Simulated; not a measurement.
# Exchange and kinetic functionals tested on atomic densities: P, Al²⁺, Cs⁴⁺, U⁹¹⁺, Co⁴⁺, Yb

Aim: take each self-consistent density and evaluate many functionals on it, against the exact exchange and kinetic energies of the same orbitals. Every spin shell is full or empty, so the densities are truly spherical.

The numbers are computed with a radial shooting solver on a logarithmic mesh, Libxc functionals (non-relativistic Kohn-Sham, LDA (Slater exchange, Perdew-Wang correlation), spin-polarised, spherical densities, point nucleus; open shells are filled with parallel spins first), except any that are marked as measured or tabulated.

**1. The system**

- species: P ([Ne] 3s2 3p3), Al²⁺ ([Ne] 3s1), Cs⁴⁺ ([Kr] 4d10 5s2 5p3), U⁹¹⁺ (1s1), Co⁴⁺ ([Ar] 3d5), Yb ([Xe] 4f14 6s2)

In the logs a row gives level, spin channel, occupation and eigenvalue; Etot, Ekin, Encl (electron-nucleus), Eh (Hartree) and Exc are energies, all in hartree; err is the last residual, it the number of iterations.

**2. P, [Ne] 3s2 3p3**

Input:

```text
Z 15
configuration [Ne] 3s2 3p3
relativity non-relativistic
functional lda,pw
spin polarised
nucleus point
```

Standard output:

```text
1s      1   1.0000         -76.04931414
2s      1   1.0000          -6.31953774
2p      1   3.0000          -4.56837441
3s      1   1.0000          -0.53998467
3p      1   3.0000          -0.23109567
1s      2   1.0000         -76.03670667
2s      2   1.0000          -6.30498398
2p      2   3.0000          -4.55021562
3s      2   1.0000          -0.45044463
3p      2   0.0000          -0.15169519
Etot -340.0000522674545
Ekin 339.24437213592
Encl -810.6722294277158
Eh 153.28329245827484
Exc -21.855487433933547
err 1.3024368133243505e-09
it 13
```

3p up is the highest filled level (-6.288 eV). Exact exchange of these orbitals: -22.5568 hartree.

From the orbitals of this run (lengths in bohr):

```tsv
level	occupation	energy (eV)	<r>	outermost maximum (interpolated)	90 % within	nodes
2s up	1	-171.96	0.5243	0.422	0.825	1
2s down	1	-171.57	0.5238	0.422	0.823	1
2p up	3	-124.31	0.4872	0.354	0.816	0
2p down	3	-123.82	0.4865	0.354	0.814	0
3s up	1	-14.694	1.892	1.57	2.88	2
3s down	1	-12.257	1.922	1.57	2.95	2
3p up	3	-6.288	2.327	1.82	3.68	1
3p down	0	-4.128	2.497	1.85	4.05	1
```

Radial density 4πr²ρ:

```tsv
r (bohr)	4πr²ρ (e/bohr)
0.00381	0.3536
0.00555	0.7120
0.00808	1.400
0.0118	2.659
0.0170	4.747
0.0248	7.989
0.0361	12.12
0.0525	15.85
0.0765	16.92
0.111	14.25
0.162	11.08
0.236	12.39
0.344	15.78
0.502	13.28
0.730	6.011
1.06	2.427
1.55	2.636
2.26	2.031
3.29	0.7236
4.79	0.1109
6.97	0.005914
```

**3. Al²⁺, [Ne] 3s1**

Input:

```text
Z 13
configuration [Ne] 3s1
relativity non-relativistic
functional lda,pw
spin polarised
nucleus point
```

Standard output:

```text
1s      1   1.0000         -55.93289909
2s      1   1.0000          -4.69345299
2p      1   3.0000          -3.32326515
3s      1   1.0000          -0.90181934
1s      2   1.0000         -55.92722960
2s      2   1.0000          -4.68569874
2p      2   3.0000          -3.31482914
3s      2   0.0000          -0.83008776
Etot -240.40178494904927
Ekin 239.7981608256113
Encl -567.0139491922472
Eh 103.81078976479623
Exc -16.996786347209564
err 1.655684935521315e-09
it 15
```

Highest occupied level: 3s up at -24.540 eV. Exact exchange of these orbitals: -17.6117 hartree.

**4. Cs⁴⁺, [Kr] 4d10 5s2 5p3**

Input:

```text
Z 55
configuration [Kr] 4d10 5s2 5p3
relativity non-relativistic
functional lda,pw
spin polarised
nucleus point
```

Standard output:

```text
1s      1   1.0000       -1258.36066687
2s      1   1.0000        -193.58723753
2p      1   3.0000        -182.60376344
3s      1   1.0000         -41.44875182
3p      1   3.0000         -36.76443026
3d      1   5.0000         -28.01693071
4s      1   1.0000          -9.03582562
4p      1   3.0000          -7.34793510
4d      1   5.0000          -4.42259984
5s      1   1.0000          -2.37222020
5p      1   3.0000          -1.90609198
1s      2   1.0000       -1258.35389442
2s      2   1.0000        -193.58334339
2p      2   3.0000        -182.59807466
3s      2   1.0000         -41.44246318
3p      2   3.0000         -36.75762224
3d      2   5.0000         -28.01058517
4s      2   1.0000          -9.02217789
4p      2   3.0000          -7.33294386
4d      2   5.0000          -4.40225292
5s      2   1.0000          -2.27867733
5p      2   0.0000          -1.81194420
Etot -7546.6772729313625
Ekin 7542.992068803166
Encl -17815.90834092947
Eh 2905.5342785389917
Exc -179.29527934405155
err 4.867100098185632e-09
it 14
```

5p up is the highest filled level (-51.867 eV). Exact exchange of these orbitals: -182.816 hartree.

**5. U⁹¹⁺, 1s1**

Input:

```text
Z 92
configuration 1s1
relativity non-relativistic
functional lda,pw
spin polarised
nucleus point
```

Standard output:

```text
1s      1   1.0000       -4207.48072799
Etot -4227.993241528349
Ekin 4227.926100911077
Encl -8459.924622084354
Eh 28.732560884748693
Exc -24.72728123982064
err 1.5874296745616824e-08
it 10
```

The top filled level is 1s up, -114491 eV. Exact exchange of these orbitals: -28.7326 hartree.

**6. Co⁴⁺, [Ar] 3d5**

Input:

```text
Z 27
configuration [Ar] 3d5
relativity non-relativistic
functional lda,pw
spin polarised
nucleus point
```

Standard output:

```text
1s      1   1.0000        -277.88675213
2s      1   1.0000         -34.74130641
2p      1   3.0000         -30.49629938
3s      1   1.0000          -5.94743040
3p      1   3.0000          -4.66625206
3d      1   5.0000          -2.52982128
1s      2   1.0000        -277.88554523
2s      2   1.0000         -34.61419175
2p      2   3.0000         -30.39969440
3s      2   1.0000          -5.71418593
3p      2   3.0000          -4.43730576
3d      2   0.0000          -2.30712438
Etot -1376.0070463400286
Ekin 1374.5408969882888
Encl -3229.9907835395516
Eh 534.4003151837626
Exc -54.957474972528445
err 1.142121269091461e-09
it 15
```

The top filled level is 3d up, -68.840 eV. Exact exchange of these orbitals: -56.5562 hartree.

**7. Yb, [Xe] 4f14 6s2**

Input:

```text
Z 70
configuration [Xe] 4f14 6s2
relativity non-relativistic
functional lda,pw
spin polarised
nucleus point
```

Standard output:

```text
1s      1   1.0000       -2084.06947700
2s      1   1.0000        -337.97893787
2p      1   3.0000        -323.17819640
3s      1   1.0000         -75.47649839
3p      1   3.0000         -68.69852865
3d      1   5.0000         -56.02619945
4s      1   1.0000         -14.31186644
4p      1   3.0000         -11.55803497
4d      1   5.0000          -6.57474873
4f      1   7.0000          -0.28618854
5s      1   1.0000          -1.68366516
5p      1   3.0000          -0.96594144
6s      1   1.0000          -0.13704633
1s      2   1.0000       -2084.06947700
2s      2   1.0000        -337.97893787
2p      2   3.0000        -323.17819640
3s      2   1.0000         -75.47649839
3p      2   3.0000         -68.69852865
3d      2   5.0000         -56.02619945
4s      2   1.0000         -14.31186644
4p      2   3.0000         -11.55803497
4d      2   5.0000          -6.57474873
4f      2   7.0000          -0.28618854
5s      2   1.0000          -1.68366516
5p      2   3.0000          -0.96594144
6s      2   1.0000          -0.13704633
Etot -13388.018976301484
Ekin 13382.809612892594
Encl -31891.778764642586
Eh 5393.345726511892
Exc -272.3955510633834
err 1.8383283846205372e-09
it 17
```

The top filled level is 6s, -3.729 eV. Exact exchange of these orbitals: -275.718 hartree.

**8. Results**

```tsv
error in magnitude (%)	P	Al²⁺	Cs⁴⁺	U⁹¹⁺	Co⁴⁺	Yb
exchange, LDA	-8.04	-8.47	-4.69	-14.23	-6.48	-3.78
exchange, PBE	-0.50	-0.50	-0.42	-2.10	-0.49	-0.07
exchange, PBEsol	-3.50	-3.63	-2.20	-6.33	-2.91	-1.63
exchange, revPBE	-0.07	+0.00	-0.29	-0.63	-0.20	+0.03
exchange, G96	+0.10	+0.16	+0.36	-0.41	+0.25	+0.73
exchange, APBE	+0.66	+0.70	+0.29	-0.56	+0.46	+0.56
exchange, revTPSS	-0.40	-0.27	-0.93	-0.00	-0.69	-0.65
exchange, MS2	+0.15	+0.25	-0.61	-0.00	-0.25	-0.40
exchange, MVS	-0.19	-0.15	+0.06	+0.00	-0.06	+0.25
kinetic, Thomas-Fermi	-7.39	-7.73	-5.17	-8.22	-6.48	-4.89
kinetic, APBEK	+0.29	+0.25	+0.09	+2.21	+0.08	-0.02
kinetic, Perdew 92	-0.51	-0.51	-0.69	+2.92	-0.75	-0.77
kinetic, Thakkar	-0.03	-0.02	-0.63	+2.56	-0.41	-0.81
kinetic, Pearson	-1.61	-1.84	-0.92	-2.21	-1.29	-0.95
kinetic, LKT	+31.24	+33.26	+18.47	+62.81	+24.79	+16.67
kinetic, PG1	+25.34	+27.14	+14.48	+55.51	+19.75	+13.00
kinetic, DePristo-Kress	+0.05	+0.01	-0.14	+3.11	-0.09	-0.26
kinetic, Ernzerhof	+0.12	+0.25	-0.44	+6.88	-0.31	-0.55
```

Negative means that the magnitude is too small. For exchange the mean absolute error is least for MVS (0.12 %) and largest for LDA (7.61 %). Among the orbital-free kinetic functionals APBEK (0.49 %) does best and LKT (31.21 %) worst. The functionals are evaluated on one density each, not self-consistently.

Run times: 6 timed runs behind this took 0.04 to 0.28 s of wall time each (median 0.12 s), on one thread (processor not recorded).
